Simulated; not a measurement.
# MnFeSi4: one candidate of a structure search

Aim: relax a trial structure of MnFeSi4 and see where it ends.

Program: an electronic-structure code. Level of theory: DFT PBE, scalar-relativistic, plane waves, PAW. These are calculated values, not measurements.

2 further runs of the same task are left out: 1 that didn't finish, 1 set aside as unsound or not needed.

## Step 1: The starting structure

The structure is hexagonal, space group P6/mmm (No. 191). Conventional cell: a = 3.745 Å, b = 3.745 Å, c = 6.941 Å, α = 90.00°, β = 90.00°, γ = 120.00°. Around Mn (site symmetry 6/mmm) lie 2 Si at 1.90 Å. Fe (site symmetry 6/mmm) has 8 Si at 1.57 to 2.16 Å as nearest neighbours. Si (site symmetry -6m2) is surrounded by 3 Fe at 2.16 Å and 3 Si at 2.16 Å. Si (site symmetry 6mm) has 1 Fe at 1.57 Å and 1 Mn at 1.90 Å as nearest neighbours.

Coordinates:

```cif
data_structure
_symmetry_space_group_name_H-M 'P 1'
_symmetry_Int_Tables_number 1
_cell_length_a 3.7448
_cell_length_b 3.7448
_cell_length_c 6.9409
_cell_angle_alpha 90.000
_cell_angle_beta 90.000
_cell_angle_gamma 120.000
_cell_volume 84.29
loop_
_atom_site_label
_atom_site_type_symbol
_atom_site_fract_x
_atom_site_fract_y
_atom_site_fract_z
_atom_site_occupancy
Mn1 Mn 0.00000 0.00000 0.00000 1
Fe1 Fe 0.00000 0.00000 0.50000 1
Si1 Si 0.33333 0.66667 0.50000 1
Si2 Si 0.66667 0.33333 0.50000 1
Si3 Si 0.00000 0.00000 0.27412 1
Si4 Si 0.00000 0.00000 0.72588 1
```

The cell is invented: random cell by space group and Wyckoff sites (P6/mmm, No. 191). Its size is a rough estimate.

## Step 2: The guess as it stands, on a coarse mesh

input.yaml

```yaml
crystal:
  lattice:
    - [3.74479624, 0.0, 0.0]
    - [-1.87239812, 3.24308868, 0.0]
    - [0.0, 0.0, 6.94086205]
  atoms:
    - { symbol: Mn, position: [0.0, 0.0, 0.0], spin: 4.0 }
    - { symbol: Fe, position: [0.0, 0.0, 0.5], spin: 4.0 }
    - { symbol: Si, position: [0.33333333, 0.66666667, 0.5] }
    - { symbol: Si, position: [0.66666667, 0.33333333, 0.5] }
    - { symbol: Si, position: [0.0, 0.0, 0.27412437] }
    - { symbol: Si, position: [0.0, 0.0, 0.72587563] }
basis:
  ecutwfc: 420
kpoints:
  mp_grid: { grid: [6, 6, 4] }
hamiltonian:
  xc: pbe
scf:
  occupations: { method: gaussian, width: 0.1 }
  lower_state_search: "off"
output:
  forces: true
  stress: true
  eigenvalues: true
  populations: true
magnetization:
  spin_polarized: true
```

Started as:

```console
$ dft run input.yaml --threads 1 --pin off --max-ram 2560MiB --backend cpu --events-out ev --progress --plain --runs-dir out
```

The log of the run, cut to the lines that bear on the results:

```text
[...]
SCF converged after 16 iterations
Magnetization: 2.3994 μB (24.6997 up, 22.3003 down)
Absolute magnetization: 2.8783 μB (∫|ρ↑−ρ↓|, with the PAW one-centre terms)
Spin contamination: 0.1632 ħ² per cell (⟨S²⟩ above its minimum at these occupations)
Per-site moments (μB) at R_I (Å): [(1.982335053470095, 0.7848470176441779), (0.018015152846029357, 0.6467057801683219), (0.011774798464254279, 0.8918493864275114), (0.011774798464254107, 0.8918493864275117), (-0.013561776638735075, 0.6467057801683221), (-0.013561776638734573, 0.6467057801683219)]
Free energy (F): -10902.850797 eV
[...]
E sigma→0 (E₀):  -10902.841129 eV
Entropy (-TS):   -0.019335 eV (-3.223 meV/atom)
Fermi energy:    11.966794 eV
[...]
--- Forces (eV/Å), atoms counted from 1 ---
  atom   1  Mn    -0.00000000     0.00000000     0.00000000
  atom   2  Fe     0.00000000     0.00000000     0.00000000
  atom   3  Si     0.00000000     0.00000000    -0.00000000
  atom   4  Si    -0.00000000    -0.00000000     0.00000000
  atom   5  Si     0.00000000     0.00000000   -19.42053274
  atom   6  Si    -0.00000000     0.00000000    19.42053274
[...]
--- Stress (GPa, compression-positive) ---
       37.210249      -0.000000       0.000000
       -0.000000      37.210249       0.000000
        0.000000       0.000000     207.885424
  P = ⅓ Tr σ = 94.1020 GPa (941.020 kbar)
--- Band table (eV; the first three rows and the last of 42) ---
[...]
--- Löwdin populations: 6 sites ---
  site symbol       q [e]    m [muB]
     0     Mn     14.7651     2.6000
     1     Fe     16.3807     0.0105
     2     Si      3.7751     0.0418
     3     Si      3.7751     0.0418
     4     Si      3.7873    -0.1414
     5     Si      3.7873    -0.1414
  spilling = 0.015518 (of n_electrons = 47.000000)
```

Run time: 5.9 s. Hardware: 1 thread of Intel Xeon 6975P-C (Granite Rapids), shared host; peak memory 0.48 GiB.

Per atom:

```
atom  moment in the atom's sphere (μB)  Löwdin electrons
 Mn1                              1.98             14.77
 Fe2                              0.02             16.38
 Si3                              0.01              3.78
 Si4                              0.01              3.78
 Si5                             -0.01              3.79
 Si6                             -0.01              3.79
```

The Löwdin counts miss 0.73 of the 47 electrons, which the atomic orbitals do not span, so they are no charges.

From the probe: pressure 94.1 GPa, largest force 19.42 eV/Å, gap on this mesh none (metal). A guess like this is first relaxed loosely on the coarse mesh.

## Step 3: Coarse relaxation

Changes to input.yaml since step 2:

```diff
@@ -28 +28,6 @@
   spin_polarized: true
+relax:
+  adjacent_minimum: "off"
+  f_tol: 0.04
+  max_steps: 70
+  cell: { stress_tol: 0.4 }
```

Started as:

```console
$ dft run input.yaml --threads 1 --pin off --max-ram 2560MiB --backend cpu --events-out ev --progress --plain --runs-dir out
```

The log of the run:

```text
Warning: RAYON_NUM_THREADS=1 ignored (pool sized by the plan → 1); use --threads N
Engine: dft, x86_64-unknown-linux-gnu
Pseudopotentials: kind: paw
Pseudopotential: Mn, paw, valence charge 15, recommended cutoff 420 eV (normal), Mn.paw
Pseudopotential: Fe, paw, valence charge 16, recommended cutoff 420 eV (normal), Fe.paw
Pseudopotential: Si, paw, valence charge 4, recommended cutoff 420 eV (normal), Si.paw
Functional definition: PBE
  parameter kappa = 0.804
  parameter beta = 0.06672455060314922
  exchange = pbe_x(kappa = kappa, mu = beta*pi^2/3)
  correlation = pbe_c(beta = beta)
Crystal: 6 atoms, lattice volume = 84.295 Å³
Basis set: ecut = 420 eV, 1643 PW (Γ), exchange–correlation on 54×54×96 points (8 copies of the dense FFT grid, shifted against one another)
Bands: 34, of which v1, the nominal top of the filled ones, is band 24 counted from 1 (23 counted from 0)
Symmetry: 24 space group operations
Space group: P6/mmm (ITA 191), of the structure as read, at distance tolerance 4.4e-5 Å
Magnetic group: BNS 191.233 (UNI 1463), of the structure as read, at distance tolerance 4.4e-5 Å
k-points: 21 of 144
Non-local potential: Mn, projectors of the file, l = 0: 3, l = 1: 2, l = 2: 3, l = 3: 1
Non-local potential: Fe, projectors of the file, l = 0: 3, l = 1: 2, l = 2: 3, l = 3: 1
Non-local potential: Si, projectors of the file, l = 0: 2, l = 1: 2, l = 2: 2
PAW form: soft (Blöchl's): semilocal exchange-correlation on the pseudo side does not see the compensation charge
PAW one-centre angular grid: Mn, 590 points (default); XC on 64 Gauss nodes
PAW one-centre angular grid: Fe, 590 points (default); XC on 64 Gauss nodes
PAW one-centre angular grid: Si, 110 points (default); XC on 64 Gauss nodes
Initial density: superposition of atomic densities (chi_scale 0.1, normalization cell)
Starting moments: Σ|m| = 8 μB on 2 of 6 sites
Initial wavefunctions: pseudopotential atomic-orbital guess
Functional: x = pbe(κ = 0.804, μ = 0.2195149727645171), c = pbe(β = 0.06672455060314922)
SCF iter   1: F=—  HF=-10907.329730 eV  |F-HF|=—  |Δ(HF+E_count)|=         —  Δρ=2.23e-1 (↑5.21e-2 ↓2.23e-1)  dr2=4.09e1  dr2_m=1.34e1  M=3.854 μB ∫|m|=4.280 μB  β_m=0.30  ethr=3.10e-3  ⟨swp⟩=7.4  Hψ=7481  notcnv=0
preconditioner: auto → Kerker (q_TF=auto, 2.475 Å⁻¹)  [metal: Δε(μ)=0.021 eV  Ē_g=9.913 eV  σ=0.100 eV  W_gap=0.12  n_scr=22 (ndim 8)  ℏωp=22.5 eV  f_vac=0.000  D(μ)=5.08/eV (n_scr^D=36)]
spin=Collinear: Kerker preconditioning applied to the charge; magnetization (m = ρ↑ − ρ↓) channel mixes plain (no charge-response kernel on spin).
SCF iter   2: F=—  HF=-10902.841700 eV  |F-HF|=—  |Δ(HF+E_count)|=    4.49e0  Δρ=1.32e-1 (↑1.32e-1 ↓1.15e-1)  dr2=5.73e0  dr2_m=1.05e1  M=3.601 μB ∫|m|=4.436 μB  β_m=0.30  ethr=3.10e-3  ⟨swp⟩=3.9  Hψ=3949  notcnv=0  defer=113
Mixer restart at iter 2: flushing history
spin-set hold released at iteration 2 (the charge has settled, or the pull on large starting moments outlasts its swing): the magnetisation degrees of freedom join the quasi-Newton model from the next iteration; the mixer history was flushed
SCF iter   3: F=—  HF=-10902.850690 eV  |F-HF|=—  |Δ(HF+E_count)|=   8.99e-3  Δρ=9.76e-2 (↑8.68e-2 ↓9.76e-2)  dr2=5.20e0  dr2_m=6.05e0  M=3.486 μB ∫|m|=4.256 μB  β_m=0.65  ethr=3.10e-3  ⟨swp⟩=2.2  Hψ=2582  notcnv=0  defer=116
SCF iter   4: F=—  HF=-10907.103994 eV  |F-HF|=—  |Δ(HF+E_count)|=    4.25e0  Δρ=1.37e-1 (↑1.37e-1 ↓1.19e-1)  dr2=5.24e1  dr2_m=1.28e0  M=2.067 μB ∫|m|=2.789 μB  β_m=0.35  ethr=3.10e-3  ⟨swp⟩=4.1  Hψ=3584  notcnv=0  defer=119  recentre
SCF iter   5: F=—  HF=-10902.873779 eV  |F-HF|=—  |Δ(HF+E_count)|=    4.23e0  Δρ=3.65e-2 (↑3.65e-2 ↓1.84e-2)  dr2=5.84e-1  dr2_m=5.08e-1  M=2.796 μB ∫|m|=3.426 μB  β_m=0.40  ethr=3.10e-3  ⟨swp⟩=3.6  Hψ=3452  notcnv=0  defer=117
SCF iter   6: F=—  HF=-10902.837079 eV  |F-HF|=—  |Δ(HF+E_count)|=   3.67e-2  Δρ=7.22e-3 (↑7.22e-3 ↓6.67e-3)  dr2=6.36e-2  dr2_m=2.53e-2  M=2.534 μB ∫|m|=3.108 μB  β_m=0.63  ethr=1.24e-3  ⟨swp⟩=2.5  Hψ=2769  notcnv=0  defer=119
SCF iter   7: F=—  HF=-10902.852356 eV  |F-HF|=—  |Δ(HF+E_count)|=   1.53e-2  Δρ=4.47e-3 (↑4.42e-3 ↓4.47e-3)  dr2=4.93e-2  dr2_m=3.67e-3  M=2.492 μB ∫|m|=2.997 μB  β_m=0.70  ethr=1.35e-4  ⟨swp⟩=2.4  Hψ=2222  notcnv=0  defer=119
SCF iter   8: F=—  HF=-10902.850517 eV  |F-HF|=—  |Δ(HF+E_count)|=   1.84e-3  Δρ=1.57e-3 (↑1.57e-3 ↓1.26e-3)  dr2=4.58e-3  dr2_m=6.48e-4  M=2.470 μB ∫|m|=2.942 μB  β_m=0.85  ethr=1.05e-4  ⟨swp⟩=2.0  Hψ=2075  notcnv=0  defer=119
SCF iter   9: F=—  HF=-10902.851330 eV  |F-HF|=—  |Δ(HF+E_count)|=   8.13e-4  Δρ=1.17e-3 (↑1.17e-3 ↓6.21e-4)  dr2=2.44e-3  dr2_m=1.46e-4  M=2.439 μB ∫|m|=2.906 μB  β_m=0.92  ethr=9.74e-6  ⟨swp⟩=2.2  Hψ=1928  notcnv=0  defer=119
SCF iter  10: F=—  HF=-10902.851411 eV  |F-HF|=—  |Δ(HF+E_count)|=   8.06e-5  Δρ=2.80e-4 (↑2.33e-4 ↓2.80e-4)  dr2=2.44e-4  dr2_m=1.29e-5  M=2.414 μB ∫|m|=2.886 μB  β_m=0.96  ethr=5.20e-6  ⟨swp⟩=1.8  Hψ=1561  notcnv=0  defer=119
SCF iter  11: F=—  HF=-10902.851441 eV  |F-HF|=—  |Δ(HF+E_count)|=   3.05e-5  Δρ=1.33e-4 (↑1.28e-4 ↓1.33e-4)  dr2=4.37e-5  dr2_m=5.77e-6  M=2.409 μB ∫|m|=2.883 μB  β_m=0.98  ethr=5.18e-7  ⟨swp⟩=1.6  Hψ=1547  notcnv=0  defer=119
SCF iter  12: F=—  HF=-10902.850794 eV  |F-HF|=—  |Δ(HF+E_count)|=   6.47e-4  Δρ=5.11e-5 (↑4.55e-5 ↓5.11e-5)  dr2=7.40e-6  dr2_m=9.89e-7  M=2.404 μB ∫|m|=2.879 μB  β_m=0.99  ethr=9.31e-8  ⟨swp⟩=2.0  Hψ=2266  notcnv=0  defer=119
SCF iter  13: F=—  HF=-10902.850798 eV  |F-HF|=—  |Δ(HF+E_count)|=   4.27e-6  Δρ=7.29e-5 (↑7.29e-5 ↓6.31e-5)  dr2=1.89e-5  dr2_m=1.47e-7  M=2.400 μB ∫|m|=2.876 μB  β_m=0.99  ethr=1.57e-8  ⟨swp⟩=2.0  Hψ=2146  notcnv=0  defer=119
SCF iter  14: F=—  HF=-10902.850797 eV  |F-HF|=—  |Δ(HF+E_count)|=   1.42e-6  Δρ=1.22e-5 (↑1.22e-5 ↓1.07e-5)  dr2=6.43e-7  dr2_m=5.45e-9  M=2.399 μB ∫|m|=2.875 μB  β_m=0.93  ethr=1.57e-8  ⟨swp⟩=2.1  Hψ=1741  notcnv=0  defer=119
SCF iter  15: F=—  HF=-10902.850797 eV  |F-HF|=—  |Δ(HF+E_count)|=   1.58e-8  Δρ=6.62e-6 (↑6.62e-6 ↓5.20e-6)  dr2=1.05e-7  dr2_m=1.10e-9  M=2.399 μB ∫|m|=2.875 μB  β_m=0.85  ethr=1.37e-9  ⟨swp⟩=2.0  Hψ=1491  notcnv=0  defer=119
SCF iter  16: F=-10902.850797 eV  HF=-10902.850797 eV  |F-HF|=1.88e-8  |Δ(HF+E_count)|=   8.95e-9  Δρ=2.23e-6 (↑1.87e-6 ↓2.23e-6)  dr2=2.08e-8  dr2_m=1.62e-10  M=2.399 μB ∫|m|=2.875 μB  ethr=2.13e-10  ⟨swp⟩=11.9  Hψ=6361  notcnv=0
SCF 1 converged in 16 iterations: F = -10902.850797 eV  dr2 = 2.08e-8
relax step   1: F+E_penalty+E_count = -10902.85079702 eV  Δ(F+E_penalty+E_count) = +0.000e0 eV  max|allowed force component| = 1.942e1 eV/Å  Δτ_max = 0.0000 Å  P = +94.102 GPa  Ω = 84.295 Å³  (16 SCF iters, dr2 threshold 1.00e-7 eV, accepted)
[... from here on, the SCF cycles and remarks between the steps are left out ...]
relax step   2: F+E_penalty+E_count = -10909.76311716 eV  Δ(F+E_penalty+E_count) = -6.912e0 eV  max|allowed force component| = 8.646e0 eV/Å  Δτ_max = 0.0738 Å  P = +62.429 GPa  Ω = 90.425 Å³  energy of the carried Pulay correction = -3.459e-3 eV  (12 SCF iters, dr2 threshold 6.00e-7 eV, accepted)
relax step   3: F+E_penalty+E_count = -10913.54838360 eV  Δ(F+E_penalty+E_count) = -3.785e0 eV  max|allowed force component| = 4.076e0 eV/Å  Δτ_max = 0.0430 Å  P = +41.382 GPa  Ω = 96.597 Å³  energy of the carried Pulay correction = -6.707e-3 eV  (12 SCF iters, dr2 threshold 6.00e-7 eV, accepted)
relax step   4: F+E_penalty+E_count = -10915.87409303 eV  Δ(F+E_penalty+E_count) = -2.326e0 eV  max|allowed force component| = 1.586e0 eV/Å  Δτ_max = 0.0319 Å  P = +25.400 GPa  Ω = 103.148 Å³  energy of the carried Pulay correction = -9.921e-3 eV  (14 SCF iters, dr2 threshold 6.00e-7 eV, accepted)
relax step   5: F+E_penalty+E_count = -10917.16698911 eV  Δ(F+E_penalty+E_count) = -1.293e0 eV  max|allowed force component| = 3.602e-1 eV/Å  Δτ_max = 0.0192 Å  P = +13.419 GPa  Ω = 110.026 Å³  energy of the carried Pulay correction = -1.307e-2 eV  (13 SCF iters, dr2 threshold 6.00e-7 eV, accepted)
relax step   6: F+E_penalty+E_count = -10917.72024935 eV  Δ(F+E_penalty+E_count) = -5.533e-1 eV  max|allowed force component| = 1.667e-1 eV/Å  Δτ_max = 0.0070 Å  P = +3.604 GPa  Ω = 117.448 Å³  energy of the carried Pulay correction = -1.622e-2 eV  (12 SCF iters, dr2 threshold 6.00e-7 eV, accepted)
relax step   7: F+E_penalty+E_count = -10917.76846038 eV  Δ(F+E_penalty+E_count) = -4.821e-2 eV  max|allowed force component| = 1.625e-1 eV/Å  Δτ_max = 0.0036 Å  P = +0.500 GPa  Ω = 120.344 Å³  energy of the carried Pulay correction = -1.740e-2 eV  (10 SCF iters, dr2 threshold 6.00e-7 eV, accepted)
relax step   8: F+E_penalty+E_count = -10917.77034432 eV  Δ(F+E_penalty+E_count) = -1.884e-3 eV  max|allowed force component| = 8.928e-2 eV/Å  Δτ_max = 0.0036 Å  P = +0.090 GPa  Ω = 120.869 Å³  energy of the carried Pulay correction = -1.761e-2 eV  (9 SCF iters, dr2 threshold 6.00e-7 eV, accepted)
relax step   9: F+E_penalty+E_count = -10917.77108392 eV  Δ(F+E_penalty+E_count) = -7.396e-4 eV  max|allowed force component| = 9.140e-4 eV/Å  Δτ_max = 0.0043 Å  P = +0.008 GPa  Ω = 121.253 Å³  energy of the carried Pulay correction = -1.776e-2 eV  (10 SCF iters, dr2 threshold 4.98e-7 eV, accepted)
relax step  10: F+E_penalty+E_count = -10918.19902287 eV  Δ(F+E_penalty+E_count) = -4.279e-1 eV  max|allowed force component| = 1.231e-2 eV/Å  Δτ_max = 0.0000 Å  P = +4.112 GPa  Ω = 121.253 Å³  stress off target by 8.41e0 GPa  SCF on the basis re-selected at this cell (its energy is not comparable with the rows above)  (14 SCF iters)
relax step  11: F+E_penalty+E_count = -10918.29842090 eV  Δ(F+E_penalty+E_count) = -9.940e-2 eV  max|allowed force component| = 1.737e-2 eV/Å  Δτ_max = 0.0077 Å  P = +0.862 GPa  Ω = 126.204 Å³  energy of the carried Pulay correction = -1.448e-3 eV  (14 SCF iters, dr2 threshold 6.00e-7 eV, accepted)
relax step  12: F+E_penalty+E_count = -10918.30231195 eV  Δ(F+E_penalty+E_count) = -3.891e-3 eV  max|allowed force component| = 2.230e-3 eV/Å  Δτ_max = 0.0051 Å  P = -0.253 GPa  Ω = 128.305 Å³  energy of the carried Pulay correction = -2.297e-3 eV  (11 SCF iters, dr2 threshold 6.00e-7 eV, accepted)
relax step  13: F+E_penalty+E_count = -10918.30452040 eV  Δ(F+E_penalty+E_count) = -2.208e-3 eV  max|allowed force component| = 2.810e-3 eV/Å  Δτ_max = 0.0000 Å  P = -0.262 GPa  Ω = 128.305 Å³  stress off target by 3.72e-1 GPa  SCF on the basis re-selected at this cell (its energy is not comparable with the rows above)  (9 SCF iters)
basis re-selected at this cell: Δ(F+E_penalty+E_count) = -2.208e-3 eV, ΔP = -0.009 GPa vs the last step (what re-selecting the basis moved, of the pressure what is left beyond the Pulay correction that the steps carried, after the strain that the cell walked since its last selection, with what the two solves' SCF thresholds leave and, on support functions, any second-order correction that the steps lacked; it is no measure of the basis error at this ecutwfc). The dense FFT grid was sized anew with the basis: this SCF ran on 30×30×64 points, the steps before it on 27×27×60, so part of this shift can come from that change (see relax.cell in the input reference). This SCF's stress stands 3.72e-1 GPa from its target on what of the cell is left free (relax.cell.stress_tol is 4.00e-1 GPa) and its largest allowed force component is 2.81e-3 eV/Å (relax.f_tol is 4.00e-2 eV/Å): within both
SCF converged after 9 iterations
Magnetization: 2.8341 μB (24.9171 up, 22.0829 down)
Absolute magnetization: 5.0504 μB (∫|ρ↑−ρ↓|, with the PAW one-centre terms)
Spin contamination: 0.8379 ħ² per cell (⟨S²⟩ above its minimum at these occupations)
Per-site moments (μB) at R_I (Å): [(3.3381112678553793, 0.9416249395491372), (-0.4143533646665673, 0.9234017933461285), (0.004826693835660197, 0.9639938656679058), (0.0048266938356603785, 0.9639938656679058), (-0.09481929883528543, 0.9234017933461285), (-0.09481929883528617, 0.9234017933461297)]
Free energy (F): -10918.304520 eV
Harris-Foulkes:  -10918.304520 eV  (|F-HF|=1.22e-9)
Internal energy: -10918.284789 eV  (E = F + TS)
E sigma→0 (E₀):  -10918.294655 eV
Entropy (-TS):   -0.019732 eV (-3.289 meV/atom)
Fermi energy:    6.856484 eV
--- Per-component energies (eV) ---
  E_band       = -749.290688
  E_kinetic    = 819.689815
  E_local      = -7301.316048  (includes V_loc(G=0)·N_el)
  E_nonlocal   = 563.408733
  E_hartree    = 3130.285795
  E_xc         = -450.883536
  E_vxc        = -482.075052  (∫ρ·V_xc dr)
  E_paw        = -4717.901333  (= ΣΔE_a)
  E_vpaw       = -609.576797  (= ΣTr[D̂ρ^β])
  E_aug_tail   = 0.000972  (compensation charges beyond the density's cutoff)
  E_ewald      = -2961.569186
  E_smearing   = -0.019732  (= −TS)
  E_closure    = 0.000000  (closes the sum)
  Σ components = -10918.304520   (vs F -10918.304520, Δ=0.00e0)
--- Forces (eV/Å), atoms counted from 1 ---
  atom   1  Mn     0.00000000    -0.00000000     0.00000000
  atom   2  Fe     0.00000000    -0.00000000     0.00000000
  atom   3  Si    -0.00000000     0.00000000    -0.00000000
  atom   4  Si    -0.00000000    -0.00000000     0.00000000
  atom   5  Si     0.00000000    -0.00000000     0.00281040
  atom   6  Si     0.00000000     0.00000000    -0.00281040
  max |Σ_I F_I| component: 5.55e-17 eV/Å
--- Stress (GPa, compression-positive) ---
       -0.206470       0.000000       0.000000
        0.000000      -0.206470       0.000000
        0.000000       0.000000      -0.372438
  P = ⅓ Tr σ = -0.2618 GPa (-2.618 kbar)
--- Band table (eV; the first three rows and the last of 42) ---
  k-point 0 ↑: bands = ["-80.3276", "-74.1166", "-46.4767", "-46.4767", "-46.3786", "-43.0456", "-43.0456", "-42.5496", "-6.2389", "-1.5013", "-0.8353", "1.5013", "1.5013", "2.8039", "3.6871", "4.1871", "4.4544", "4.4544", "4.4797", "4.4797", "4.8522", "4.8522", "5.9054", "5.9054", "5.9791", "7.4580", "8.4747", "8.4747", "8.9110", "9.9116", "9.9116", "9.9424", "9.9424", "10.8689"]
[... 3 lines left out ...]
--- Relaxed structure (11 steps of the walk, 11 accepted, 2 SCFs on fresh bases) ---
  F+E_penalty+E_count = -10918.30452040 eV   max|allowed force component| = 2.810e-3 eV/Å   (the final SCF, on the basis selected at the relaxed cell)
  cell:  # Å, volume = 128.3050 Å³
    - [4.0477244933855525, 2.1931782898202727e-34, 1.2062480594011517e-33]
    - [-2.0238622466927763, 3.505432238792385, -2.407504738012801e-33]
    - [-5.081233722520885e-33, -3.8617376291158706e-33, 9.042553856461899]
  atoms:
    - { symbol: Mn, position: [-1.433940627923853e-33, -2.824298960423993e-35, 1.2428659649321936e-35] }
    - { symbol: Fe, position: [3.7661764233311764e-33, 6.365788142831091e-35, 0.49999999999999994] }
    - { symbol: Si, position: [0.3333333333333333, 0.6666666666666666, 0.49999999999999994] }
    - { symbol: Si, position: [0.6666666666666665, 0.3333333333333333, 0.49999999999999994] }
    - { symbol: Si, position: [-2.204356496041279e-33, -1.3667209890621247e-35, 0.2524427459780589] }
    - { symbol: Si, position: [-2.43433316095895e-33, -8.789929755679594e-35, 0.7475572540219413] }
--- Löwdin populations: 6 sites ---
  site symbol       q [e]    m [muB]
     0     Mn     14.3525     3.9270
     1     Fe     15.8161    -0.4100
     2     Si      3.8369    -0.0007
     3     Si      3.8369    -0.0007
     4     Si      4.3098    -0.3521
     5     Si      4.3098    -0.3521
  spilling = 0.011448 (of n_electrons = 47.000000)
```

Run time: 86 s. Hardware: 1 thread of Intel Xeon 6975P-C (Granite Rapids), shared host; peak memory 0.59 GiB.

The steps of the relaxation:

```csv
step,E - E(step 1) (eV/cell),largest force component (eV/Å),pressure (GPa),volume (Å³)
1,0.0000,19.4205,94.10,84.29
2,-6.9123,8.6461,62.43,90.43
3,-10.6976,4.0763,41.38,96.60
4,-13.0233,1.5856,25.40,103.15
5,-14.3162,0.3602,13.42,110.03
6,-14.8695,0.1667,3.60,117.45
7,-14.9177,0.1625,0.50,120.34
8,-14.9195,0.0893,0.09,120.87
9,-14.9203,0.0009,0.01,121.25
10,-15.3482,0.0123,4.11,121.25
11,-15.4476,0.0174,0.86,126.20
12,-15.4515,0.0022,-0.25,128.30
13,-15.4537,0.0028,-0.26,128.30
```

Step 1 is the start. Steps 10, 13 each repeat the geometry before them on a plane-wave basis chosen anew, so the energy can jump there without any move.

|  | before | after | change |
| --- | --- | --- | --- |
| a (Å) | 3.745 | 4.048 | +8.1 % |
| b (Å) | 3.745 | 4.048 | +8.1 % |
| c (Å) | 6.941 | 9.043 | +30.3 % |
| volume (Å³/atom) | 14.05 | 21.38 | +52.2 % |
| shortest distance (Å) | 1.568 | 2.239 | +42.8 % |
| space group (0.01 Å) | P6/mmm | P6/mmm | same |

Forces and stress were held to the start's 24 operations: a distortion of lower symmetry was not tested.

Site by site:

| atom | moment in the atom's sphere (μB) | Löwdin electrons |
| --- | --- | --- |
| Mn1 | 3.34 | 14.35 |
| Fe2 | -0.41 | 15.82 |
| Si3 | 0.00 | 3.84 |
| Si4 | 0.00 | 3.84 |
| Si5 | -0.09 | 4.31 |
| Si6 | -0.09 | 4.31 |

The Löwdin counts miss 0.54 of the 47 electrons, which the atomic orbitals do not span, so they are no charges.

(Part 1 of 2 ends here.)
